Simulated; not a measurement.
# LiNbBr: one candidate of a structure search, part 3 of 3

Aim: relax a trial structure of LiNbBr and see where it ends.

DFT PBE, scalar-relativistic, plane waves, PAW. Earlier steps stand in the parts before.

### 4 Coarse relaxation, continued

The end of the coarse run is made exact in the group found at a tolerance of 0.06 Å and reduced to its primitive cell.

input.yaml

```yaml
crystal:
  lattice:
    - [3.6738294352, 0.0, 0.0]
    - [0.0, 3.6738294352, 0.0]
    - [0.0, 0.0, 4.72720442]
  atoms:
    - { symbol: Li, position: [0.5, 0.5, 0.0] }
    - { symbol: Nb, position: [0.0, 0.0, 0.0], spin: 1.47 }
    - { symbol: Br, position: [0.5, 0.5, 0.5] }
basis:
  ecutwfc: 420
kpoints:
  mp_grid: { grid: [6, 6, 4] }
hamiltonian:
  xc: pbe
scf:
  occupations: { method: gaussian, width: 0.1 }
  lower_state_search: "off"
output:
  forces: true
  stress: true
  eigenvalues: true
  populations: true
magnetization:
  spin_polarized: true
relax:
  adjacent_minimum: "off"
  f_tol: 0.04
  max_steps: 70
  cell: { stress_tol: 0.4 }
```

Started as:

```bash
dft run input.yaml --threads 1 --pin off --max-ram 2048MiB --backend cpu --events-out ev --progress --plain --runs-dir out
```

What it wrote, cut to the lines that bear on the results:

```text
Warning: RAYON_NUM_THREADS=1 ignored (pool sized by the plan → 1); use --threads N
[...]
Pseudopotentials: kind: paw
Pseudopotential: Li, paw, valence charge 3, recommended cutoff 420 eV (normal), Li.paw
Pseudopotential: Nb, paw, valence charge 13, recommended cutoff 420 eV (normal), Nb.paw
Pseudopotential: Br, paw, valence charge 7, recommended cutoff 420 eV (normal), Br.paw
Functional definition: PBE
[...]
Crystal: 3 atoms, lattice volume = 63.803 Å³
[...]
  cell:  # Å, volume = 66.0872 Å³
    - [3.733924522584648, 0.0, 0.0]
    - [0.0, 3.733924522584648, 0.0]
    - [0.0, 0.0, 4.740089372875076]
  atoms:
    - { symbol: Li, position: [0.5, 0.5, 0.0] }
    - { symbol: Nb, position: [3.82250712111764e-36, -2.7303622293697425e-36, 0.0] }
    - { symbol: Br, position: [0.5, 0.5, 0.5] }
--- Löwdin populations: 3 sites ---
  site symbol       q [e]    m [muB]
     0     Li      2.4647     0.0675
     1     Nb     13.0421     2.7783
     2     Br      7.2829     0.0150
  spilling = 0.009143 (of n_electrons = 23.000000)
```

Run time: 18 s. Hardware: 1 thread of Arm Neoverse V1, shared host; peak memory 0.35 GiB.

The steps of the relaxation:

| step | E - E(step 1) (eV/cell) | largest force component (eV/Å) | pressure (GPa) | volume (Å³) |
| --- | --- | --- | --- | --- |
| 1 | 0.0000 | 0.0000 | 1.06 | 63.80 |
| 2 | -0.0080 | 0.0000 | -0.04 | 66.09 |
| 3 | -0.0082 | 0.0000 | -0.04 | 66.09 |

Step 1 is the start. Step 3 repeats the geometry before it on a plane-wave basis chosen anew for that cell, so its energy need not be comparable with the rows above.

|  | before | after | change |
| --- | --- | --- | --- |
| a (Å) | 3.674 | 3.734 | +1.6 % |
| b (Å) | 3.674 | 3.734 | +1.6 % |
| c (Å) | 4.727 | 4.740 | +0.3 % |
| volume (Å³/atom) | 21.27 | 22.03 | +3.6 % |
| shortest distance (Å) | 2.364 | 2.370 | +0.3 % |
| space group (0.01 Å) | P4/mmm | P4/mmm | same |

Forces and stress were held to the start's 16 operations: a distortion of lower symmetry was not tested.

Site by site:

```
atom  moment in the atom's sphere (μB)  Löwdin electrons
 Li1                              0.10              2.46
 Nb2                              1.72             13.04
 Br3                              0.01              7.28
```

The Löwdin counts miss 0.21 of the 23 electrons, which the atomic orbitals do not span, so they are no charges.

### 5 Relaxation on the finer mesh

The end of the coarse run is made exact in the group found at a tolerance of 0.06 Å and reduced to its primitive cell.

input.yaml

```yaml
crystal:
  lattice:
    - [3.7339245226, 0.0, 0.0]
    - [0.0, 3.7339245226, 0.0]
    - [0.0, 0.0, 4.7400893729]
  atoms:
    - { symbol: Li, position: [0.5, 0.5, 0.0] }
    - { symbol: Nb, position: [0.0, 0.0, 0.0], spin: 1.9 }
    - { symbol: Br, position: [0.5, 0.5, 0.5] }
basis:
  ecutwfc: 420
kpoints:
  mp_grid: { grid: [12, 12, 10] }
hamiltonian:
  xc: pbe
scf:
  occupations: { method: gaussian, width: 0.1 }
output:
  forces: true
  stress: true
  eigenvalues: true
  populations: true
  write_density: true
  write_potential: true
  elf: true
  volumetric_format: npy
magnetization:
  spin_polarized: true
relax:
  adjacent_minimum: "off"
  f_tol: 0.01
  max_steps: 80
  cell: { stress_tol: 0.05 }
```

Started as:

```bash
dft run input.yaml --threads 1 --pin off --max-ram 2048MiB --backend cpu --events-out ev --progress --plain --runs-dir out
```

What it wrote, cut to the lines that bear on the results:

```text
Warning: RAYON_NUM_THREADS=1 ignored (pool sized by the plan → 1); use --threads N
[...]
[... 5 set-up lines as earlier in the session ...]
[...]
Crystal: 3 atoms, lattice volume = 66.087 Å³
[...]
  cell:  # Å, volume = 65.5327 Å³
    - [3.7180227139654347, 0.0, 0.0]
    - [0.0, 3.7180227139654347, 0.0]
    - [0.0, 0.0, 4.740606453988903]
  atoms:
    - { symbol: Li, position: [0.5, 0.5, 0.0] }
    - { symbol: Nb, position: [-7.221093800430239e-34, -5.157924143164457e-35, 0.0] }
    - { symbol: Br, position: [0.5, 0.5, 0.5] }
--- Löwdin populations: 3 sites ---
  site symbol       q [e]    m [muB]
     0     Li      2.4617     0.0527
     1     Nb     13.0474     2.6470
     2     Br      7.2747     0.0071
  spilling = 0.009396 (of n_electrons = 23.000000)
```

Wall time 90 s (1 thread of Arm Neoverse V1, shared host); peak memory 0.57 GiB.

Step by step:

```csv
step,E - E(step 1) (eV/cell),largest force component (eV/Å),pressure (GPa),volume (Å³)
1,0.0000,0.0000,-0.21,66.09
2,-0.0006,0.0000,0.00,65.53
3,-0.0006,0.0000,0.00,65.53
```

Step 1 is the start. Step 3 repeats the geometry before it on a plane-wave basis chosen anew for that cell, so its energy need not be comparable with the rows above.

|  | before | after | change |
| --- | --- | --- | --- |
| a (Å) | 3.734 | 3.718 | -0.4 % |
| b (Å) | 3.734 | 3.718 | -0.4 % |
| c (Å) | 4.740 | 4.741 | 0.0 % |
| volume (Å³/atom) | 22.03 | 21.84 | -0.8 % |
| shortest distance (Å) | 2.370 | 2.370 | 0.0 % |
| space group (0.01 Å) | P4/mmm | P4/mmm | same |

The run keeps the 16 symmetry operations of the start, so it could not have lowered the symmetry.

By site:

```
atom  moment in the atom's sphere (μB)  Löwdin electrons
 Li1                              0.09              2.46
 Nb2                              1.65             13.05
 Br3                              0.00              7.27
```

The Löwdin counts miss 0.22 of the 23 electrons, which the atomic orbitals do not span, so they are no charges.

Density in a lattice plane of the grid's cell (edges 3.72 and 4.74 Å, at 0.500 of the third edge), which holds Li and Br.

Ten even steps from ' ' (0.05 e/Å³) to '@' (8.18 e/Å³):
```
              ..==**==..            
                ......              
                                    
                                    
                                    
                                    
              ..........            
            ..............          
            ....      ....          
          ....          ....        
            ....      ....          
            ..............          
              ..........            
                                    
                                    
                                    
                                    
                ......              
              ..==**==..            
              ::##@@##::            
```
Columns run along the first of these edges and rows up along the second, over one cell in 18 and 20 even steps from the bottom left corner. Atoms in the plane (fractional): Li at (0.50, 0.00), Br at (0.50, 0.50).

ELF in the same plane.

Ten even steps from ' ' (0.01) to '@' (0.95):
```
****++++::    ==%%@@%%==    ::++++**
++++++==::    ..--==--..    ::==++++
====----::..              ..::----==
::::::::::::::::::::::::::::::::::::
........::==++**######**++==::......
    ..::==**##%%%%%%%%%%##**==::..  
    ::==**%%%%%%%%%%%%%%%%%%**==::  
    ::++%%%%%%##==--==##%%%%%%++::  
    --**%%@@##--      --##@@%%**--  
    --##%%@@##::      ::##@@%%##--  
    --**%%@@##--      --##@@%%**--  
    ::++%%%%%%##==--==##%%%%%%++::  
    ::==**%%%%%%%%%%%%%%%%%%**==::  
    ..::==**##%%%%%%%%%%##**==::..  
........::==++**######**++==::......
::::::::::::::::::::::::::::::::::::
====----::..              ..::----==
++++++==::    ..--==--..    ::==++++
****++++::    ==%%@@%%==    ::++++**
******++::  ..**@@@@@@**..  ::++****
```
Columns run along the first of these edges and rows up along the second, over one cell in 18 and 20 even steps from the bottom left corner. Atoms in the plane (fractional): Li at (0.50, 0.00), Br at (0.50, 0.50).

Both are smooth fields of the valence electrons: close to the nuclei they are not physical.

Spin density (up less down) in a lattice plane of the grid's cell (edges 3.72 and 4.74 Å, at 0.500 of the third edge), which holds Li and Br.

Ten even steps from ' ' (0.00 e/Å³) to '@' (0.03 e/Å³):
```
====**##%%%%**++++**++++**%%%%##**==
++++**######++==--::--==++######**++
++++********==--::..::--==********++
++++++++++==--::......::--==++++++++
++======----::....  ....::----======
--------::::....      ....::::------
::::::::..........::..........::::::
........    ..::::--::::..    ......
....        ..::::::::::..        ..
....        ....::::::....        ..
....        ..::::::::::..        ..
........    ..::::--::::..    ......
::::::::..........::..........::::::
--------::::....      ....::::------
++======----::....  ....::----======
++++++++++==--::......::--==++++++++
++++********==--::..::--==********++
++++**######++==--::--==++######**++
====**##%%%%**++++**++++**%%%%##**==
--==**%%%%%%****%%@@%%****%%%%%%**==
```
Columns run along the first of these edges and rows up along the second, over one cell in 18 and 20 even steps from the bottom left corner. Atoms in the plane (fractional): Li at (0.50, 0.00), Br at (0.50, 0.50).

The highest ELF values outside the cores: 0.88 in the shell around Br, 0.9 Å from Br; 0.65 between the atoms, 1.7 Å from Li.

### 6 Outcome

What follows sums up all 3 parts. Changes of volume or cell count from the first structure of part 1.

```
                              quantity                                                                      value
symmetry at the end (tolerance 0.05 Å)                                               space group P4/mmm (No. 123)
                     conventional cell  a = 3.718 Å, b = 3.718 Å, c = 4.741 Å, α = 90.00°, β = 90.00°, γ = 90.00°
                                volume                                                              21.84 Å³/atom
              energy over the elements                                                              +1.00 eV/atom
                       gap on the mesh                                                               none (metal)
                          total moment                                                               2.78 μB/cell
```

**Reading.** The symmetry goes from space group Cmmm (No. 65) to space group P4/mmm (No. 123), and the volume per atom shrinks by 7.1 % from the first guess. The formation energy is positive, so the separate elements lie lower. No finished test with a distortion of lower symmetry is shown, so the end may be a saddle point. Other magnetic orders were not searched.
